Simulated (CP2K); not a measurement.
# MNDO run of C4H8Si (SMILES C=C=C[SiH2]C)

What is the vertical electron affinity of C4H8Si at MNDO? 

The calculation is run with CP2K 2026.2.

4 further runs of the same task are left out: 2 that didn't finish, 2 set aside as unsound or not needed.

## (1) The molecule

The species is C4H8Si (13 atoms), meant as a singlet with charge 0. SMILES: `C=C=C[SiH2]C`. The shape comes from a force field and isn't a relaxed structure. This is one conformer, not always the lowest.

Bond lengths: C1–C2 1.280 Å, C2–C3 1.306 Å, C3–Si4 1.852 Å, Si4–C5 1.778 Å, C1–H6 1.050 Å, C1–H7 1.135 Å, C3–H8 1.028 Å, Si4–H9 1.473 Å, Si4–H10 1.519 Å, C5–H11 1.055 Å, C5–H12 1.118 Å, C5–H13 1.064 Å. Some angles: C1–C2–C3 178.5°, C2–C3–Si4 118.6°, C3–Si4–C5 116.8°, C2–C1–H6 126.7°, C2–C1–H7 118.5°, C2–C3–H8 120.9°, Si4–C3–H8 120.2°, C3–Si4–H9 105.7°, C3–Si4–H10 104.1°, C5–Si4–H9 112.7°.

## (2) Energy and forces at MNDO

The input, gas.inp:

```
&GLOBAL
   PROJECT gas
   RUN_TYPE ENERGY_FORCE
   PRINT_LEVEL MEDIUM
&END GLOBAL
&FORCE_EVAL
   METHOD Quickstep
   &DFT
      &QS
         METHOD MNDO
         EPS_DEFAULT 1.0E-10
         &SE
            &COULOMB
               CUTOFF [angstrom] 50
               RC_RANGE [angstrom] 0
            &END COULOMB
            &EXCHANGE
               CUTOFF [angstrom] 50
               RC_RANGE [angstrom] 0
            &END EXCHANGE
         &END SE
      &END QS
      &POISSON
         PERIODIC NONE
         POISSON_SOLVER ANALYTIC
      &END POISSON
      &SCF
         SCF_GUESS ATOMIC
         EPS_SCF 1.0E-06
         MAX_SCF 40
         &OT
            MINIMIZER CG
            PRECONDITIONER FULL_ALL
         &END OT
         &OUTER_SCF
            EPS_SCF 1.0E-06
            MAX_SCF 5
         &END OUTER_SCF
      &END SCF
      &PRINT
         &MOMENTS
            PERIODIC F
            REFERENCE COM
            MAX_MOMENT 1
         &END MOMENTS
         &MO_CUBES
            NLUMO 3
            NHOMO -1
            WRITE_CUBE F
         &END MO_CUBES
         &HIRSHFELD OFF
         &END HIRSHFELD
      &END PRINT
   &END DFT
   ! atoms, cell and kinds
   &SUBSYS
      &CELL
         ABC 13.8 15.3 14.3
         PERIODIC NONE
      &END CELL
      &COORD
         C     -0.371300     2.099200     1.453100
         C     -0.783300     0.975000     0.999200
         C     -1.184100    -0.187700     0.558500
         Si    -0.338700    -0.916000    -0.920100
         C      1.434200    -1.033400    -0.851600
         H      0.286900     2.248600     2.256900
         H     -0.803500     3.051700     1.012900
         H     -1.885600    -0.734200     1.073900
         H     -0.812300    -0.133300    -2.074200
         H     -0.961800    -2.293700    -1.061700
         H      1.829200    -1.498100    -1.712300
         H      1.900400    -0.023800    -0.732300
         H      1.710400    -1.589100     0.012400
      &END COORD
      &TOPOLOGY
         &CENTER_COORDINATES
         &END CENTER_COORDINATES
      &END TOPOLOGY
   &END SUBSYS
   &PRINT
      &FORCES ON
      &END FORCES
   &END PRINT
&END FORCE_EVAL
```

Run with:

```sh
$ OMP_NUM_THREADS=1 cp2k.psmp -i gas.inp > gas.out 2>&1
```

Standard output:

```text
CP2K| version string:                                       CP2K version 2026.2
[...]
 GLOBAL| Method name                                                        CP2K
[...]
 GLOBAL| Run type                                                   ENERGY_FORCE
[...]
                             - Atoms:                                         13
[...]
                             - Spherical basis functions:                     28
[...]
 Number of electrons:                                                         28
[...]
     1 OT CG       0.15E+00    0.0     0.33763888       -19.6052145440 -1.96E+01
[...]
     6 OT CG       0.41E+00    0.0     0.00000030       -26.1284384967 -1.12E-10
  *** SCF run converged in     6 steps ***
  Core-core repulsion energy [eV]:                           1847.37837729673765
  Core Hamiltonian energy [eV]:                             -1057.69553900569758
  Two-electron integral energy [eV]:                        -3001.34761559639492
  Electronic energy [eV]:                                   -2558.36934680389504
  Total energy [eV]:                                         -710.99096950715739
  Atomic reference energy [eV]:                               712.50910467204187
  Heat of formation [kcal/mol]:                                35.00903135886553
[...]
 SE_DIPOLE| Moment [Debye]         -0.82553618      -0.16636307      -0.29593324
 SE_DIPOLE| Derivative [a.u.]       0.00000000       0.00000000       0.00000000
 *** WARNING in qs_scf_post_se.F:140 :: Printing of MO cube files not ***
 *** implemented for Semi-Empirical method.                           ***
 ENERGY| Total FORCE_EVAL ( QS ) energy [hartree]            -26.128438496744636
 FORCES| Atomic forces [hartree/bohr]
 FORCES|   Atom     x               y               z               |f|
 FORCES|      1 -2.74547278E-02  5.86808033E-02 -2.06464277E-02   6.79961303E-02
 FORCES|      2 -1.30081969E-02 -3.76036268E-02 -7.03841091E-03   4.04077364E-02
 FORCES|      3  6.70667949E-02  1.63621373E-02 -4.59478645E-02   8.29269604E-02
 FORCES|      4 -6.59894460E-02 -1.40328291E-02 -9.47811829E-03   6.81275422E-02
 FORCES|      5 -1.98465061E-02  4.22578016E-02  1.28851172E-02   4.84317235E-02
 FORCES|      6  2.38325306E-02  3.60743599E-03  2.04611302E-02   3.16174154E-02
 FORCES|      7  1.23331869E-02 -1.95237703E-02  1.27686597E-02   2.63879476E-02
 FORCES|      8 -4.18262101E-02 -2.72121750E-02  2.08481686E-02   5.40793903E-02
 FORCES|      9  1.34805330E-02 -1.63620932E-02  2.29557734E-02   3.12475662E-02
 FORCES|     10  2.03696602E-02  3.67122617E-02  2.52323950E-03   4.20604321E-02
 FORCES|     11  1.77971974E-02 -1.67730918E-02 -3.30555896E-02   4.11187165E-02
 FORCES|     12 -2.98971032E-04 -5.42546209E-03 -3.91551547E-03   6.69748340E-03
 FORCES|     13  1.35441551E-02 -2.06873915E-02  2.76398380E-02   3.70860209E-02
[...]
```

Run time: 1.1 s. Hardware: 1 thread of Arm Neoverse N1, shared host; peak memory 0.14 GiB.

## (3) The doublet anion, same level

The input, calc.inp:

```
&GLOBAL
   PROJECT calc
   RUN_TYPE ENERGY_FORCE
   PRINT_LEVEL MEDIUM
&END GLOBAL
&FORCE_EVAL
   METHOD QS
   &DFT
      CHARGE -1
      MULTIPLICITY 2
      UNRESTRICTED_KOHN_SHAM T
      &QS
         METHOD MNDO
         EPS_DEFAULT 1.0E-10
         &SE
            &COULOMB
               CUTOFF [angstrom] 50
               RC_RANGE [angstrom] 0
            &END COULOMB
            &EXCHANGE
               CUTOFF [angstrom] 50
               RC_RANGE [angstrom] 0
            &END EXCHANGE
         &END SE
      &END QS
      &POISSON
         PERIODIC NONE
         POISSON_SOLVER ANALYTIC
      &END POISSON
      &SCF
         SCF_GUESS ATOMIC
         EPS_SCF 1.0E-06
         MAX_SCF 100
         &DIAGONALIZATION
            ALGORITHM STANDARD
         &END DIAGONALIZATION
         &MIXING
            METHOD DIRECT_P_MIXING
            ALPHA 0.4
         &END MIXING
      &END SCF
      &PRINT
         &MOMENTS
            PERIODIC F
            REFERENCE COM
            MAX_MOMENT 1
         &END MOMENTS
         &MO ON
            ENERGIES T
            OCCUPATION_NUMBERS T
            NDIGITS 6
            &EACH
               QS_SCF 0
            &END EACH
            ADD_LAST NUMERIC
         &END MO
         &HIRSHFELD OFF
         &END HIRSHFELD
      &END PRINT
   &END DFT
   &SUBSYS
      &CELL
         ABC 13.8 15.3 14.3
         PERIODIC NONE
      &END CELL
      &COORD
         C     -0.371300     2.099200     1.453100
         C     -0.783300     0.975000     0.999200
         C     -1.184100    -0.187700     0.558500
         Si    -0.338700    -0.916000    -0.920100
         C      1.434200    -1.033400    -0.851600
         H      0.286900     2.248600     2.256900
         H     -0.803500     3.051700     1.012900
         H     -1.885600    -0.734200     1.073900
         H     -0.812300    -0.133300    -2.074200
         H     -0.961800    -2.293700    -1.061700
         H      1.829200    -1.498100    -1.712300
         H      1.900400    -0.023800    -0.732300
         H      1.710400    -1.589100     0.012400
      &END COORD
      &TOPOLOGY
         &CENTER_COORDINATES
         &END CENTER_COORDINATES
      &END TOPOLOGY
   &END SUBSYS
   &PRINT
      &FORCES ON
      &END FORCES
   &END PRINT
&END FORCE_EVAL
```

Run with:

```sh
$ OMP_NUM_THREADS=1 cp2k.psmp -i calc.inp > calc.out 2>&1
```

Standard output:

```text
CP2K| version string:                                       CP2K version 2026.2
[...]
 GLOBAL| Method name                                                        CP2K
[...]
 GLOBAL| Run type                                                   ENERGY_FORCE
[...]
                             - Atoms:                                         13
[...]
                             - Spherical basis functions:                     28
[...]
 Number of electrons:                                                         15
[...]
     1 P_Mix/Diag. 0.40E+00    0.0     0.39097767       -17.7383902939 -1.77E+01
[...]
    31 DIIS/Diag.  0.33E-06    0.0     0.00000097       -26.1202957271  3.15E-12
  *** SCF run converged in    31 steps ***
  Core-core repulsion energy [eV]:                           1847.37837729673765
  Core Hamiltonian energy [eV]:                             -1081.80884759316791
  Two-electron integral energy [eV]:                        -2952.67784636238275
  Electronic energy [eV]:                                   -2558.14777077435929
  Total energy [eV]:                                         -710.76939347762163
  Atomic reference energy [eV]:                               712.50910467204187
  Heat of formation [kcal/mol]:                                40.11869639121448
[...]
 SE_DIPOLE| Moment [Debye]         -3.29287773       3.18041005       2.91223820
 SE_DIPOLE| Derivative [a.u.]       0.00000000       0.00000000       0.00000000
 ENERGY| Total FORCE_EVAL ( QS ) energy [hartree]            -26.120295727129204
 FORCES| Atomic forces [hartree/bohr]
 FORCES|   Atom     x               y               z               |f|
 FORCES|      1 -2.91752420E-02  3.89932077E-02 -2.58036208E-02   5.51134451E-02
 FORCES|      2  1.02363979E-02  2.74226795E-02  1.49314203E-02   3.28593138E-02
 FORCES|      3  4.90681785E-02 -5.38345901E-02 -8.60781336E-02   1.12762114E-01
 FORCES|      4 -8.61599287E-02  1.15663097E-02  2.94271692E-02   9.17783805E-02
 FORCES|      5 -1.41756576E-02  3.98174144E-02  8.50532251E-03   4.31128318E-02
 FORCES|      6  2.20733624E-02  9.01405664E-03  2.67057659E-02   3.58006212E-02
 FORCES|      7  1.55241542E-02 -1.07796438E-02  1.03633254E-02   2.15545493E-02
 FORCES|      8 -3.49880853E-02 -2.93133558E-02  2.30331716E-02   5.11269590E-02
 FORCES|      9  1.53752716E-02 -1.83401802E-02  1.24199676E-02   2.69632488E-02
 FORCES|     10  2.09322685E-02  2.92612365E-02 -3.04921611E-03   3.61064751E-02
 FORCES|     11  1.94125948E-02 -1.75997591E-02 -3.41654721E-02   4.30567049E-02
 FORCES|     12 -1.01254411E-03 -5.47109110E-03 -3.93686018E-03   6.81593365E-03
 FORCES|     13  1.28892298E-02 -2.07362843E-02  2.76471602E-02   3.68848369E-02
[...]
```

Wall time 0.53 s (1 thread of Arm Neoverse N1, shared host); peak memory 0.14 GiB.

## (4) What came out

At MNDO:

| quantity | value |
| --- | --- |
| singlet C4H8Si: total energy | -26.12844 Eh |
| singlet C4H8Si: dipole moment | 0.89 D |
| singlet C4H8Si: heat of formation at this unrelaxed shape | 35.0 kcal/mol |
| singlet C4H8Si: largest force on an atom | 4.264 eV/Å |
| doublet anion: total energy | -26.12030 Eh |
| doublet anion: HOMO energy (highest over α and β) | -0.35 eV |
| doublet anion: heat of formation at this unrelaxed shape | 40.1 kcal/mol |
| doublet anion: largest force on an atom | 5.798 eV/Å |
| vertical electron affinity (to the doublet anion) | -0.222 eV |

**Reading.** The anion lies 0.22 eV (5.1 kcal/mol) above the neutral: the electron isn't bound at this level. The largest force (singlet C4H8Si) is 4.26 eV/Å: the shape isn't a stationary point for this species at this level.
